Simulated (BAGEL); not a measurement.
# One shape, several levels: triplet SiH2SCl2

We compute a comparison of 3 runs (UHF/STO-3G, UHF/3-21G, ROHF/6-31G*) of triplet SiH2SCl2. 

The results are computed with BAGEL 1.2.2.

### Step 1. Starting point

SiH2SCl2 has 6 atoms, charge 0, and is taken as a triplet. As SMILES of the parent species, `S[SiH](Cl)Cl`. Geometry: relaxed at PBE0-D4/def2-TZVP. This is one conformer, not always the lowest. That shape belongs to the parent species and isn't relaxed for this state.

Bond lengths: S1–Si2 2.113 Å, Si2–Cl3 2.036 Å, Si2–Cl4 2.042 Å, S1–H5 1.346 Å, Si2–H6 1.474 Å. Angles: S1–Si2–Cl3 105.8°, S1–Si2–Cl4 111.9°, Cl3–Si2–Cl4 110.0°, S1–Si2–H6 113.3°, Cl3–Si2–H6 109.1°, Cl4–Si2–H6 106.7°, Si2–S1–H5 92.9°.

### Step 2. A single-point energy at UHF/STO-3G (density fitting with qzvpp-jkfit) (run 1)

The input, hf.json:

```json
{ "bagel": [

{
  "title": "molecule",
  "basis": "sto-3g",
  "df_basis": "qzvpp-jkfit",
  "angstrom": true,
  "geometry": [
    { "atom": "S", "xyz": [   -1.479200,    0.743900,   -0.447400 ] },
    { "atom": "Si", "xyz": [    0.298900,   -0.115500,    0.304700 ] },
    { "atom": "Cl", "xyz": [   -0.078900,   -0.550300,    2.257200 ] },
    { "atom": "Cl", "xyz": [    0.810100,   -1.815900,   -0.703600 ] },
    { "atom": "H", "xyz": [   -0.968900,    0.884900,   -1.684800 ] },
    { "atom": "H", "xyz": [    1.460000,    0.788900,    0.227800 ] }
  ]
},
{
  "title": "uhf",
  "nopen": 2
},
{
  "title": "print",
  "file": "orbitals.molden",
  "orbitals": true
}

]}
```

On the command line:

```console
$ BAGEL_NUM_THREADS=1 BAGEL hf.json > hf.out
```

Standard output:

```text
* using 1 threads per process

  ===============================================================
  ===============================================================

  *** Geometry ***

  { "atom" : "S", "xyz" : [     -2.795283,      1.405767,     -0.845463 ] },
  { "atom" : "Si", "xyz" : [      0.564839,     -0.218263,      0.575800 ] },
  { "atom" : "Cl", "xyz" : [     -0.149099,     -1.039916,      4.265490 ] },
  { "atom" : "Cl", "xyz" : [      1.530867,     -3.431554,     -1.329611 ] },
  { "atom" : "H", "xyz" : [     -1.830956,      1.672219,     -3.183811 ] },
  { "atom" : "H", "xyz" : [      2.759000,      1.490805,      0.430480 ] },

  Number of auxiliary basis functions:      548

  Since a DF basis is specified, we compute 2- and 3-index integrals:
    o Being stored without compression. Storage requirement is 0.006 GB

  Number of basis functions:       38
  Number of electrons      :       66

    * METHOD: MOLECULE                             0.24

  *** Open-shell HF ***

  === Nuclear Repulsion ===
   338.9534496214

      * DIIS with orbital gradients will be used.

  === UHF iteration (sto-3g) ===
      0      -1588.88680575          0.01484880           0.09
      1      -1588.97001296          0.00319426           0.08
      2      -1588.98129260          0.00152715           0.08
      3      -1588.98725487          0.00094282           0.09
      4      -1588.99057269          0.00045121           0.09
      5      -1588.99156274          0.00016882           0.09
      6      -1588.99172940          0.00006514           0.08
      7      -1588.99174531          0.00003073           0.08
      8      -1588.99174726          0.00001829           0.08
      9      -1588.99174817          0.00001039           0.08
     10      -1588.99174854          0.00000590           0.08
     11      -1588.99174862          0.00000346           0.09
     12      -1588.99174865          0.00000129           0.09
     13      -1588.99174866          0.00000072           0.09
     14      -1588.99174866          0.00000024           0.09
     15      -1588.99174866          0.00000013           0.09
     16      -1588.99174866          0.00000003           0.09
     17      -1588.99174866          0.00000002           0.09
     18      -1588.99174866          0.00000001           0.09
    * SCF iteration converged.

    * S^2 (UHF) is 2.0117

    * Permanent dipole moment:
           (    1.022280,    -1.967952,     1.245763) a.u.

    * METHOD: UHF                                  1.74

    * METHOD: PRINT                                0.00

  ===============================================================
```

It took 2.1 s on 1 thread of Arm Neoverse V1, shared host; peak memory 0.081 GiB.

### Step 3. A single-point energy at UHF/3-21G (density fitting with qzvpp-jkfit) (run 2)

The input, calc.json:

```json
{ "bagel" : [

{
  "title" : "molecule",
  "basis" : "3-21g",
  "df_basis" : "qzvpp-jkfit",
  "angstrom" : "true",
  "geometry" : [
    { "atom" : "S", "xyz" : [      -1.479200,       0.743900,      -0.447400 ] },
    { "atom" : "Si", "xyz" : [       0.298900,      -0.115500,       0.304700 ] },
    { "atom" : "Cl", "xyz" : [      -0.078900,      -0.550300,       2.257200 ] },
    { "atom" : "Cl", "xyz" : [       0.810100,      -1.815900,      -0.703600 ] },
    { "atom" : "H", "xyz" : [      -0.968900,       0.884900,      -1.684800 ] },
    { "atom" : "H", "xyz" : [       1.460000,       0.788900,       0.227800 ] }
  ]
},

{
  "title" : "uhf",
  "nopen" : 2
},

{
  "title" : "print",
  "file" : "orbitals.molden",
  "orbitals" : "true"
}

]}
```

On the command line:

```console
$ BAGEL_NUM_THREADS=1 BAGEL calc.json > calc.out
```

Standard output:

```text
* using 1 threads per process

  ===============================================================
  ===============================================================

  *** Geometry ***

  { "atom" : "S", "xyz" : [     -2.795283,      1.405767,     -0.845463 ] },
  { "atom" : "Si", "xyz" : [      0.564839,     -0.218263,      0.575800 ] },
  { "atom" : "Cl", "xyz" : [     -0.149099,     -1.039916,      4.265490 ] },
  { "atom" : "Cl", "xyz" : [      1.530867,     -3.431554,     -1.329611 ] },
  { "atom" : "H", "xyz" : [     -1.830956,      1.672219,     -3.183811 ] },
  { "atom" : "H", "xyz" : [      2.759000,      1.490805,      0.430480 ] },

  Number of auxiliary basis functions:      548

  Since a DF basis is specified, we compute 2- and 3-index integrals:
    o Being stored without compression. Storage requirement is 0.014 GB

  Number of basis functions:       56
  Number of electrons      :       66

    * METHOD: MOLECULE                             0.24

  *** Open-shell HF ***

  === Nuclear Repulsion ===
   338.9534496214

      * DIIS with orbital gradients will be used.

  === UHF iteration (3-21g) ===
      0      -1598.43400449          0.01983237           0.13
      1      -1598.52881270          0.00834635           0.13
      2      -1598.54774735          0.00310270           0.13
      3      -1598.55369453          0.00148699           0.13
      4      -1598.55951662          0.00079695           0.13
      5      -1598.56228393          0.00050428           0.13
      6      -1598.56388931          0.00024625           0.13
      7      -1598.56418365          0.00014008           0.13
      8      -1598.56426638          0.00007625           0.13
      9      -1598.56429349          0.00003652           0.13
[... 15 lines of this table left out ...]
     25      -1598.56430720          0.00000004           0.13
     26      -1598.56430720          0.00000002           0.13
     27      -1598.56430720          0.00000001           0.13
     28      -1598.56430720          0.00000001           0.13
    * SCF iteration converged.

    * S^2 (UHF) is 2.0116

    * Permanent dipole moment:
           (    0.780763,    -1.660975,     1.082906) a.u.

    * METHOD: UHF                                  3.92

    * METHOD: PRINT                                0.01

  ===============================================================
```

Wall time 4.5 s (1 thread of Arm Neoverse V1, shared host); peak memory 0.1 GiB.

### Step 4. The energy at ROHF/6-31G(d) (density fitting with qzvpp-jkfit, spherical functions) (run 3)

The input, input.json:

```json
{ "bagel": [

{
  "title": "molecule",
  "basis": "6-31gs.json",
  "df_basis": "qzvpp-jkfit",
  "angstrom": "true",
  "geometry": [
    { "atom": "S", "xyz": [   -1.479200,    0.743900,   -0.447400 ] },
    { "atom": "Si", "xyz": [    0.298900,   -0.115500,    0.304700 ] },
    { "atom": "Cl", "xyz": [   -0.078900,   -0.550300,    2.257200 ] },
    { "atom": "Cl", "xyz": [    0.810100,   -1.815900,   -0.703600 ] },
    { "atom": "H", "xyz": [   -0.968900,    0.884900,   -1.684800 ] },
    { "atom": "H", "xyz": [    1.460000,    0.788900,    0.227800 ] }
  ]
},
{
  "title": "rohf",
  "nopen": 2
},
{
  "title": "print",
  "file": "orbitals.molden",
  "orbitals": "true"
}

]}
```

The basis set 6-31G* is read from a file made from the Basis Set Exchange's data (not shown).

On the command line:

```console
$ BAGEL_NUM_THREADS=1 BAGEL input.json > input.out
```

Standard output:

```text
* using 1 threads per process

  ===============================================================
  ===============================================================

  *** Geometry ***

  { "atom" : "S", "xyz" : [     -2.795283,      1.405767,     -0.845463 ] },
  { "atom" : "Si", "xyz" : [      0.564839,     -0.218263,      0.575800 ] },
  { "atom" : "Cl", "xyz" : [     -0.149099,     -1.039916,      4.265490 ] },
  { "atom" : "Cl", "xyz" : [      1.530867,     -3.431554,     -1.329611 ] },
  { "atom" : "H", "xyz" : [     -1.830956,      1.672219,     -3.183811 ] },
  { "atom" : "H", "xyz" : [      2.759000,      1.490805,      0.430480 ] },

  Number of auxiliary basis functions:      548

  Since a DF basis is specified, we compute 2- and 3-index integrals:
    o Being stored without compression. Storage requirement is 0.025 GB

  Number of basis functions:       76
  Number of electrons      :       66

    * METHOD: MOLECULE                             0.33

  *** Open-shell HF ***

  === Nuclear Repulsion ===
   338.9534496214

      * DIIS with orbital gradients will be used.

  === ROHF iteration (6-31gs.json) ===
      0      -1606.29374368          0.01946074           0.20
      1      -1606.39246958          0.00938863           0.18
      2      -1606.41858195          0.00411067           0.18
      3      -1606.42751927          0.00155155           0.19
      4      -1606.43502552          0.00098385           0.18
      5      -1606.43757575          0.00078814           0.19
      6      -1606.44201682          0.00062937           0.19
      7      -1606.44440249          0.00050199           0.20
      8      -1606.44559265          0.00054533           0.19
      9      -1606.44690793          0.00046918           0.19
[... 25 lines of this table left out ...]
     35      -1606.45510047          0.00000005           0.19
     36      -1606.45510048          0.00000003           0.19
     37      -1606.45510049          0.00000002           0.19
     38      -1606.45510049          0.00000001           0.19
    * SCF iteration converged.

    * S^2 (ROHF) is 2.0000

    * Permanent dipole moment:
           (   -0.253663,    -0.393028,    -0.044047) a.u.

    * METHOD: ROHF                                 7.59

    * METHOD: PRINT                                0.01

  ===============================================================
```

Wall time 8.1 s (1 thread of Arm Neoverse V1, shared host); peak memory 0.13 GiB.

### Step 5. The series

| run | level | energy (Eh) | dipole moment (D) | ⟨S²⟩ | wall time |
| --- | --- | --- | --- | --- | --- |
| 1 | UHF/STO-3G (density fitting with qzvpp-jkfit) | -1588.991749 | 6.47 | 2.012 | 2.1 s |
| 2 | UHF/3-21G (density fitting with qzvpp-jkfit) | -1598.564307 | 5.42 | 2.012 | 4.5 s |
| 3 | ROHF/6-31G* (density fitting with qzvpp-jkfit, spherical functions) | -1606.455100 | 1.19 | 2.000 | 8.1 s |

### Step 6. What came out

```
            quantity           value
 run 3: total energy  -1606.45510 Eh
run 3: dipole moment          1.19 D
         run 3: ⟨S²⟩           2.000
```

What this shows: The dipole moment runs from 1.19 D (ROHF/6-31G*) to 6.47 D (UHF/STO-3G). The two ends differ in method and basis. A spread this wide suggests that the runs stand on different electronic states. In run 1 the basis is minimal, so dipoles, gaps and forces are rough. All runs together took 15 s, the longest 8.1 s.
